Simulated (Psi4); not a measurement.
# HgH2 (SMILES [H][Hg][H]): B3LYP/def2-TZVP (core potential)

What is the energy change on altering one bond length of HgH2 at B3LYP/def2-TZVP (core potential)? 

The calculation is run with Psi4 1.11.

## (1) The structure to begin with

HgH2: 3 atoms, total charge 0, spin state singlet. As SMILES, `[H][Hg][H]`. Geometry: a GFN2-xTB relaxation, a rough one for these elements and not checked as a minimum.

Bond lengths: Hg1–H2 1.733 Å, Hg1–H3 1.736 Å. Angles: H2–Hg1–H3 180.0°.

## (2) Energy and forces at B3LYP/def2-TZVP (core potential)

calc.dat reads:

```
memory 1.6 GB

molecule system {
  0 1
  Hg     0.000190     0.000100     0.001060
  H     -0.019640    -0.024220     1.733430
  H      0.019450     0.024120    -1.734490
  symmetry c1
}

set globals {
  basis                def2-TZVP
  reference            rks
  puream               true
  e_convergence        1e-09
  d_convergence        1e-08
  scf_type             pk
  dft_radial_points    99
  dft_spherical_points 590
}

e, wfn = gradient("b3lyp", return_wfn=True)
print_variables()
```

Run with:

```bash
$ psi4 calc.dat calc.out -n 1
```

calc.out:

```text
[...]
    !!!  WARNING: ECP capability is in beta. Please check occupations closely.  !!!
[...]
  Running in c1 symmetry.
[...]
  Nuclear repulsion =   12.357984899491250
[...]
  Multiplicity = 1
[...]
  Nalpha       = 11
  Nbeta        = 11
[...]
    Number of basis functions: 55
[...]
   @RKS iter   1:  -154.69413239720416   -6.31597e-01   2.85903e-03 DIIS/ADIIS
[...]
   @RKS iter   9:  -154.71778994485396   -1.59162e-12   9.23063e-09 DIIS
[...]
    Orbital Energies [Eh]
    ---------------------
    Doubly Occupied:
       1A     -4.494517     2A     -2.629779     3A     -2.626241
       4A     -2.626241     5A     -0.514697     6A     -0.465165
       7A     -0.465165     8A     -0.462363     9A     -0.462363
      10A     -0.357647    11A     -0.287997
[...]
  @RKS Final Energy:  -154.71778994485396
   => Energetics <=
    Nuclear Repulsion Energy =             12.3579848994912496
    One-Electron Energy =                -294.9502463499989631
    Two-Electron Energy =                 139.7983893852488393
    DFT Exchange-Correlation Energy =     -11.9239178795951215
    Empirical Dispersion Energy =           0.0000000000000000
    VV10 Nonlocal Energy =                  0.0000000000000000
    Total Energy =                       -154.7177899448539620
[...]
 Multipole Moments:
 ------------------------------------------------------------------------------------
     Multipole            Electronic (a.u.)      Nuclear  (a.u.)        Total (a.u.)
 ------------------------------------------------------------------------------------
 L = 1.  Multiply by 2.5417464519 to convert [e a0] to [Debye]
 Dipole X            :         -0.0012121            0.0010844           -0.0001277
 Dipole Y            :          0.0083546           -0.0053563            0.0029983
 Dipole Z            :         -0.0000000           -0.0000000           -0.0000000
 Magnitude           :                                                    0.0030010
[...]
  -Total Gradient:
     Atom            X                  Y                   Z
    ------   -----------------  -----------------  -----------------
       1       -0.000023929891     0.000587385303    -0.000000000001
       2        0.000333709551     0.018990131172    -0.000000000004
       3       -0.000309779320    -0.019577515037     0.000000000006
[...]
```

Run time: 8.4 s. Hardware: 1 thread of Intel Xeon Platinum 8488C (Sapphire Rapids), shared host; peak memory 0.47 GiB.

## (3) The distorted shape, same level

h2hg.xyz reads:

```xyz
3
H2Hg
Hg    -0.022922    -0.028724     2.083709
H     -0.042752    -0.053044     3.816079
H      0.019450     0.024120    -1.734490
```

h2hg.py reads:

```python
import psi4

psi4.set_memory(1600000000)
psi4.set_num_threads(1)
psi4.core.set_output_file('psi4.out', False)

with open('h2hg.xyz') as f:
    atoms = ''.join(f.readlines()[2:])
mol = psi4.geometry('0 1\n' + atoms + 'symmetry c1')

psi4.set_options({
    'basis': 'def2-TZVP',
    'puream': True,
    'e_convergence': 1e-09,
    'd_convergence': 1e-08,
    'scf_type': 'pk',
    'dft_radial_points': 99,
    'dft_spherical_points': 590,
})

result, w = psi4.gradient('b3lyp', return_wfn=True)
psi4.oeprop(w, 'MULLIKEN_CHARGES', 'MAYER_INDICES', 'WIBERG_LOWDIN_INDICES')
print('gradient / Eh bohr^-1')
print(result.np.round(6))
print(f'energy = {w.energy():.10f} Eh')
```

Run with:

```bash
$ python h2hg.py
```

psi4.out:

```text
[...]
    !!!  WARNING: ECP capability is in beta. Please check occupations closely.  !!!
[...]
  Running in c1 symmetry.
[...]
  Nuclear repulsion =    8.975038615945687
[...]
  Multiplicity = 1
[...]
  Nalpha       = 11
  Nbeta        = 11
[...]
    Number of basis functions: 55
[...]
   @RKS iter   1:  -154.54969289936523   -6.30997e-01   3.31212e-03 ADIIS/DIIS
[...]
   @RKS iter  13:  -154.57260633888373   -2.73985e-11   4.89006e-09 DIIS
[...]
    Orbital Energies [Eh]
    ---------------------
    Doubly Occupied:
       1A     -4.518495     2A     -2.655021     3A     -2.651043
       4A     -2.651043     5A     -0.522969     6A     -0.491753
       7A     -0.491753     8A     -0.488356     9A     -0.488356
      10A     -0.378282    11A     -0.215625
[...]
  @RKS Final Energy:  -154.57260633888373
   => Energetics <=
    Nuclear Repulsion Energy =              8.9750386159456870
    One-Electron Energy =                -287.6293293046750250
    Two-Electron Energy =                 135.9205003861177659
    DFT Exchange-Correlation Energy =     -11.8388160362721226
    Empirical Dispersion Energy =           0.0000000000000000
    VV10 Nonlocal Energy =                  0.0000000000000000
    Total Energy =                       -154.5726063388837304
[...]
 Multipole Moments:
 ------------------------------------------------------------------------------------
     Multipole            Electronic (a.u.)      Nuclear  (a.u.)        Total (a.u.)
 ------------------------------------------------------------------------------------
 L = 1.  Multiply by 2.5417464519 to convert [e a0] to [Debye]
 Dipole X            :          0.0803806           -0.0567473            0.0236333
 Dipole Y            :          4.9500868           -3.5132864            1.4368004
 Dipole Z            :          0.0000000           -0.0000000            0.0000000
 Magnitude           :                                                    1.4369947
[...]
  -Total Gradient:
     Atom            X                  Y                   Z
    ------   -----------------  -----------------  -----------------
       1        0.000128953281     0.008249345708    -0.000000000023
       2        0.000163933275     0.009577007351     0.000000000027
       3       -0.000292884167    -0.017826237874    -0.000000000004
[...]
  Mulliken Charges: (a.u.)
   Center  Symbol    Alpha    Beta     Spin     Total
       1    HG     9.89162  9.89162  0.00000  0.21676
       2     H     0.52002  0.52002  0.00000 -0.04003
       3     H     0.58836  0.58836  0.00000 -0.17672
   Total alpha = 11.00000, Total beta = 11.00000, Total charge =  0.00000
  Mayer Bond Indices:
[...]
```

On the terminal:

```text
gradient / Eh bohr^-1
[[ 0.000129  0.008249 -0.      ]
 [ 0.000164  0.009577  0.      ]
 [-0.000293 -0.017826 -0.      ]]
energy = -154.5726063389 Eh
```

It took 9.6 s on 1 thread of Intel Xeon Platinum 8488C (Sapphire Rapids), shared host; peak memory 0.44 GiB.

## (4) Outcome

At B3LYP/def2-TZVP (core potential):

```
                                                          quantity          value
                                         first shape: total energy  -154.71779 Eh
                                        first shape: dipole moment         0.01 D
                                          first shape: HOMO energy       -7.84 eV
                                          first shape: LUMO energy       -1.09 eV
                                        first shape: HOMO–LUMO gap        6.75 eV
                             first shape: largest force on an atom     1.007 eV/Å
                                     distorted shape: total energy  -154.57261 Eh
                                    distorted shape: dipole moment         3.65 D
                                      distorted shape: HOMO energy       -5.87 eV
                                      distorted shape: LUMO energy       -4.27 eV
                                    distorted shape: HOMO–LUMO gap        1.60 eV
                         distorted shape: largest force on an atom     0.917 eV/Å
energy change with the Hg1–H3 bond stretched from 1.736 to 3.819 Å       3.951 eV
```

One bond (distorted shape) is far stretched, which a spin-restricted single reference describes badly; a broken-symmetry solution may lie lower. With the Hg1–H3 bond stretched from 1.736 to 3.819 Å the energy rises by 3.95 eV (91 kcal/mol). The first shape isn't relaxed at this level, so the change isn't measured from a minimum. A restricted reference can't describe the breaking bond well at this length. The largest force (first shape) is 1.01 eV/Å: the shape isn't a stationary point for this species at this level. Mulliken charges (distorted shape) run from -0.18 on H3 to +0.22 on Hg1; they depend strongly on the basis.
